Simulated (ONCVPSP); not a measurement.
**Oxygen: generating and testing an ONCV potential**

Do these settings give a usable potential? It is generated, then checked for transferability, scattering, ghosts and hardness.

The numbers are computed with ONCVPSP 4.0.1 (LDA (Perdew-Wang 92), non-relativistic, spin-unpolarised reference atom).

## Step 1: The atom and the settings

Typed settings, in words:

| Quantity | Value |
| --- | --- |
| element | oxygen (O, Z = 8) |
| type | optimised norm-conserving Vanderbilt (ONCV) |
| frozen core | [He] |
| valence charge | 6 |
| reference configuration | 2s2 2p4 |
| partial waves | 2s: rc 0.65 bohr, ncon 3, nbas 6, qcut 7.9 1/bohr, local; 2p: rc 1.85 bohr, ncon 5, nbas 8, qcut 6.7 1/bohr, 2 projectors, debl 0.5 Ha; d scattering state at 0.45 Ha: rc 1.55 bohr, ncon 3, nbas 6, qcut 4.9 1/bohr, 2 projectors, debl 3.4 Ha |
| local potential | the s channel |
| core correction | not asked for |

The nodes and maxima of the atom's own shells, from an earlier all-electron run, set the scale for the radii.

All-electron outer shells of the reference configuration (LDA (PZ), non-relativistic, ld1.x):

```csv
shell,level (eV),outermost node (bohr),outermost maximum (bohr)
1s,-510.46,–,0.13
2s,-23.71,0.28,0.88
2p,-9.21,–,0.82
```

## Step 2: Generating the potential

O.dat

```
# ATOM AND REFERENCE CONFIGURATION
# atsym  z   nc   nv     iexc    psfile
  O 8.00    1    2  -001012      upf
#
#   n    l    f
    1    0    2.00
    2    0    2.00
    2    1    4.00
#
# PSEUDOPOTENTIAL AND OPTIMIZATION
# lmax
    2
#
#   l,   rc,      ep,       ncon, nbas, qcut
    0    0.65    0.00    3    6    7.90
    1    1.85    0.00    5    8    6.70
    2    1.55    0.45    3    6    4.90
#
# LOCAL POTENTIAL
# lloc, lpopt,  rc(5),   dvloc0
    0    5    0.65    0.00
#
# VANDERBILT-KLEINMAN-BYLANDER PROJECTORs
# l, nproj, debl
    0    0    2.20
    1    2    0.50
    2    2    3.40
#
# MODEL CORE CHARGE
# icmod, fcfact, rcfact
    0    0.00    0.00
#
# LOG DERIVATIVE ANALYSIS
# epsh1, epsh2, depsh
   -2.00    5.00    0.02
#
# OUTPUT GRID
# rlmax, drl
    6.00    0.01
#
# TEST CONFIGURATIONS
# ncnf
    4
# nvcnf
#   n    l    f
    2
    2    0    2.00
    2    1    3.00
#
    2
    2    0    2.00
    2    1    2.00
#
    2
    2    0    2.00
    2    1    1.00
#
    2
    2    0    1.00
    2    1    4.00
#
```

On the command line:

```console
$ oncvpspnr.x < O.dat > O.out
```

The output, O.out (without the consistency checks and plot data):

```text
ONCVPSP  (Optimized Norm-Conservinng Vanderbilt PSeudopotential)
scalar-relativistic version 4.0.1

#   n    l    f        energy (Ha)
    1    0    2.00    -1.8758135E+01
    2    0    2.00    -8.7122088E-01
    2    1    4.00    -3.3826046E-01

Reference configufation results
  iterations    24
  all-electron total energy (Ha)   -7.44706521D+01

Begin loop to  construct optimized pseudo wave functions
and semi-local pseudopoentials for all angular momenta

Calculating optimized projector #   1

 for l=   0

    Fraction of norm inside rc  0.145929
    Optimizing pswf for qcut=   7.90 a_B^-1,  ecut=  31.23 Ha
    Residual kinetic energy error=  4.89D-03 Ha

    Energy error per electron        Cutoff
         Ha          eV             Ha
         0.01000     0.27211       26.97
         0.00100     0.02721       65.96
         0.00010     0.00272      163.00
         0.00001     0.00027      210.46

   Wellstate for l =  1  n =  3
     eigenvalue =   0.1617
     asymptotic potential =   0.6617
     half-point radius =  8.2086

Calculating optimized projector #   1

 for l=   1

    Fraction of norm inside rc  0.824768
    Optimizing pswf for qcut=   6.70 a_B^-1,  ecut=  22.44 Ha
    Residual kinetic energy error=  2.59D-04 Ha

    Energy error per electron        Cutoff
         Ha          eV             Ha
         0.01000     0.27211       16.00
         0.00100     0.02721       20.03
         0.00010     0.00272       33.37
         0.00001     0.00027       56.21

Calculating optimized projector #   2

 for l=   1

    Fraction of norm inside rc  0.059190
    Optimizing pswf for qcut=   6.70 a_B^-1,  ecut=  22.44 Ha
    Residual kinetic energy error=  6.56D-05 Ha

    Energy error per electron        Cutoff
         Ha          eV             Ha
         0.01000     0.27211       12.24
         0.00100     0.02721       17.61
         0.00010     0.00272       21.81
         0.00001     0.00027       34.42

   Wellstate for l =  2  n =  3
     eigenvalue =   0.4500
     asymptotic potential =   0.9500
     half-point radius =  5.2423

   Wellstate for l =  2  n =  5
     eigenvalue =   3.8500
     asymptotic potential =   4.3500
     half-point radius =  3.3001

Calculating optimized projector #   1

 for l=   2

    Fraction of norm inside rc  0.023629
    Optimizing pswf for qcut=   4.91 a_B^-1,  ecut=  12.07 Ha
    Residual kinetic energy error=  8.56D-05 Ha

    Energy error per electron        Cutoff
         Ha          eV             Ha
         0.01000     0.27211        2.25
         0.00100     0.02721        6.58
         0.00010     0.00272       11.69
         0.00001     0.00027       43.13

Calculating optimized projector #   2

 for l=   2

    Fraction of norm inside rc  0.158855
    Optimizing pswf for qcut=   4.91 a_B^-1,  ecut=  12.07 Ha
    Residual kinetic energy error=  1.74D-02 Ha

    Energy error per electron        Cutoff
         Ha          eV             Ha
         0.01000     0.27211       13.70
         0.00100     0.02721       21.02
         0.00010     0.00272       58.38
         0.00001     0.00027       71.24

Construct Vanderbilt / Kleinmman-Bylander projectors

B matrix Hermiticity error, ll=   1
   1   2    3.2594E-10

  Orthonormal projector coefficients -5.4233E+00 -1.6151E+00

B matrix Hermiticity error, ll=   2
   1   2   -6.3852E-10

  Orthonormal projector coefficients -4.1057E+00 -2.3522E+00

Pseudoatom total energy  -15.445836

Diagnostic tests using Vanderbilt-Kleinman-Bylander pseudopotentials
  1 or more projectors used as specified by nproj input data

   l    rcore       rmatch      e in        delta e   norm test  slope test

   0   0.6518857   0.6716784  -0.8712209  -0.0000061   0.9999960   1.0000091

   1   1.8570265   1.9134098  -0.3382605   0.0000000   1.0000000   1.0000000
   1   1.8570265   1.9134098   0.1617395  -0.0000000   1.0000000   1.0000000

   2   1.5519534   1.5990740   0.4500000  -0.0001220   0.9999978   0.9999978
   2   1.5519534   1.5990740   3.8500000  -0.0000104   0.9999825   0.9999825

 Testing for bound ghosts
   n   l    E NL Schr. Eq   E Basis Diag.   E Cutoff

   2   1       -0.338260       -0.337354     87.75

 Testing for highly-localized positive-energy ghosts
       l    <radius>/rc     E Basis Diag.   E Cutoff

Test configuration 0

   n   l     f        eae           eps        diff
   1   0  2.0000  -18.75813469
   2   0  2.0000   -0.87122088   -0.87122694   -6.06D-06
   2   1  4.0000   -0.33826046   -0.33826046    0.00D+00

    Total energies and differences
      AE_ref= -7.44706521D+01  AE_tst= -7.44706521D+01  dif=  0.00D+00
      PS_ref= -1.54458363D+01  PS_tst= -1.54458363D+01  dif=  1.44D-13
      PSP excitation error= -1.44D-13

Test configuration 1

   n   l     f        eae           eps        diff
   1   0  2.0000  -19.45095387
   2   0  2.0000   -1.44604177   -1.44490923    1.13D-03
   2   1  3.0000   -0.90393458   -0.89707146    6.86D-03

    Total energies and differences
      AE_ref= -7.44706521D+01  AE_tst= -7.38608776D+01  dif=  6.10D-01
      PS_ref= -1.54458363D+01  PS_tst= -1.48385808D+01  dif=  6.07D-01
      PSP excitation error=  2.52D-03

Test configuration 2

   n   l     f        eae           eps        diff
   1   0  2.0000  -20.33816242
   2   0  2.0000   -2.13007831   -2.11993666    1.01D-02
   2   1  2.0000   -1.59347850   -1.56438169    2.91D-02

    Total energies and differences
      AE_ref= -7.44706521D+01  AE_tst= -7.26216848D+01  dif=  1.85D+00
      PS_ref= -1.54458363D+01  PS_tst= -1.36157170D+01  dif=  1.83D+00
      PSP excitation error=  1.88D-02

Test configuration 3

   n   l     f        eae           eps        diff
   1   0  2.0000  -21.40417755
   2   0  2.0000   -2.90451652   -2.87162775    3.29D-02
   2   1  1.0000   -2.39034334   -2.31486725    7.55D-02

    Total energies and differences
      AE_ref= -7.44706521D+01  AE_tst= -7.06381660D+01  dif=  3.83D+00
      PS_ref= -1.54458363D+01  PS_tst= -1.16821174D+01  dif=  3.76D+00
      PSP excitation error=  6.88D-02

Test configuration 4

   n   l     f        eae           eps        diff
   1   0  2.0000  -19.44988499
   2   0  1.0000   -1.45101247   -1.45612188   -5.11D-03
   2   1  4.0000   -0.90674581   -0.90810379   -1.36D-03

    Total energies and differences
      AE_ref= -7.44706521D+01  AE_tst= -7.33176893D+01  dif=  1.15D+00
      PS_ref= -1.54458363D+01  PS_tst= -1.42906491D+01  dif=  1.16D+00
      PSP excitation error= -2.22D-03
```

The banner says scalar-relativistic, but this is the non-relativistic program.

It took 1.8 s on 1 thread, shared host.

All-electron and pseudo partial waves u(r) = r·R(r), from the program's wave files:

| r (bohr) | 2p AE | 2p PS |
| --- | --- | --- |
| 0.093 | 0.0919 | 0.0298 |
| 0.185 | 0.2628 | 0.1131 |
| 0.278 | 0.4368 | 0.2395 |
| 0.370 | 0.5816 | 0.3886 |
| 0.463 | 0.6927 | 0.5443 |
| 0.555 | 0.7688 | 0.6855 |
| 0.648 | 0.8163 | 0.8009 |
| 0.740 | 0.8394 | 0.8793 |
| 0.833 | 0.8440 | 0.9192 |
| 0.925 | 0.8348 | 0.9224 |
| 1.018 | 0.8154 | 0.8964 |
| 1.110 | 0.7892 | 0.8522 |
| 1.203 | 0.7581 | 0.7993 |
| 1.295 | 0.7244 | 0.7470 |
| 1.388 | 0.6887 | 0.6987 |
| 1.480 | 0.6528 | 0.6561 |
| 1.573 | 0.6166 | 0.6173 |
| 1.665 | 0.5814 | 0.5814 |
| 1.758 | 0.5467 | 0.5467 |
| 1.850 | 0.5136 | 0.5136 |
| 1.943 | 0.4814 | 0.4814 |
| 2.035 | 0.4511 | 0.4511 |
| 2.128 | 0.4219 | 0.4219 |
| 2.220 | 0.3945 | 0.3945 |
| 2.313 | 0.3683 | 0.3683 |
| 2.405 | 0.3439 | 0.3439 |

## Step 3: Transferability, from the output's test configurations

Energies count from the reference configuration 2s2 2p4; the error is all-electron less pseudo.

```tsv
valence configuration	charge	ΔE all-electron (eV)	error AE − PS (meV)
2s2 2p3	+1	16.593	+69
2s2 2p2	+2	50.312	+512
2s2 2p1	+3	104.288	+1872
2s1 2p4	+1	31.374	-60
```

## Step 4: Logarithmic derivatives

Taken from the files of the generation run. The phase is arctan(r·R′/R) of the radial function R, unwrapped, with energies in Ha. A pole is an energy at which the radial function vanishes at the test radius. The pseudo phase is shifted by a multiple of π to meet the all-electron one at the reference energy. Levels narrower than the energy grid can be missing from the poles. The last column is the largest difference on the grid between −0.5 and +0.5 Ha.

| channel | radius (bohr) | reference (Ha) | poles AE | poles PS | window around the reference with phases within 0.05 rad (Ha) | largest difference near zero (rad) |
| --- | --- | --- | --- | --- | --- | --- |
| s | 0.66 | -0.87 | none | none | the whole range | 0.003 |
| p | 1.88 | -0.34 | 0.01, 4.37 | 0.01, 4.44 | the whole range | 0.000 |
| d | 1.57 | 0.45 | 4.39 | 4.39 | the whole range | 0.000 |

Phases (rad) along the scan:

```csv
E (Ha),s AE,s PS,d AE,d PS
-1.98,0.011,0.009,1.211,1.211
-1.62,-0.079,-0.080,1.179,1.179
-1.26,-0.169,-0.170,1.139,1.139
-0.90,-0.260,-0.260,1.086,1.086
-0.54,-0.348,-0.348,1.016,1.016
-0.18,-0.433,-0.434,0.916,0.916
0.18,-0.515,-0.517,0.766,0.766
0.54,-0.591,-0.595,0.531,0.531
0.90,-0.663,-0.668,0.165,0.165
1.26,-0.729,-0.737,-0.305,-0.306
1.62,-0.790,-0.799,-0.721,-0.721
1.98,-0.847,-0.858,-1.000,-1.001
2.34,-0.898,-0.911,-1.178,-1.178
2.70,-0.945,-0.960,-1.297,-1.297
3.06,-0.989,-1.006,-1.381,-1.381
3.42,-1.028,-1.047,-1.445,-1.445
3.78,-1.065,-1.085,-1.497,-1.497
4.14,-1.098,-1.120,-1.542,-1.542
4.50,-1.129,-1.153,-1.583,-1.583
4.86,-1.157,-1.183,-1.623,-1.623
```

## Step 5: Plane-wave cutoff and ghosts

From the same output: the cutoffs (Ha) at which the residual kinetic energy of the hardest occupied pseudo-wave falls to 1 and 0.1 mHa per electron are 66 Ha and 163 Ha.

The program's own ghost test: no bound ghost flagged; no localised positive-energy state flagged.

Cutoff (Ha) at which the first wave of each channel reaches a given error (Ha per electron):

```
  error      s     p     d
1.0e-02   27.0  16.0   2.2
3.2e-03   33.8  18.2   4.2
1.0e-03   66.0  20.0   6.6
3.2e-04  104.0  22.6   9.2
1.0e-04  163.0  33.4  11.7
3.2e-05  183.5  50.8  16.0
1.0e-05  210.5  56.2  43.1
```

## Step 6: What came out

```
                                                quantity                   value
  cutoffs for 1 and 0.1 mHa per electron, occupied waves        66 Ha and 163 Ha
                                            bound ghosts              none found
                                          GHOST(+) flags      none at low energy
                            largest test error (AE − PS)  +1872 meV, for 2s2 2p1
largest phase difference near zero energy, channels read               0.003 rad
```

**Reading.** By total energies transferability is poor: the largest error is 1872 meV on 104.3 eV, for 2s2 2p1. That test lies far up in energy; among those under 40 eV, nearer to bonding, the largest error is 69 meV. By its cutoff, 66 Ha for the looser tolerance, it is very hard. At the looser tolerance the 2s wave is the slowest; 2p needs 20 Ha. The program's ghost test flags no bound state. Near zero energy the phases of the channels with partial waves agree within 0.003 rad. All of this concerns the isolated atom, not yet a solid.
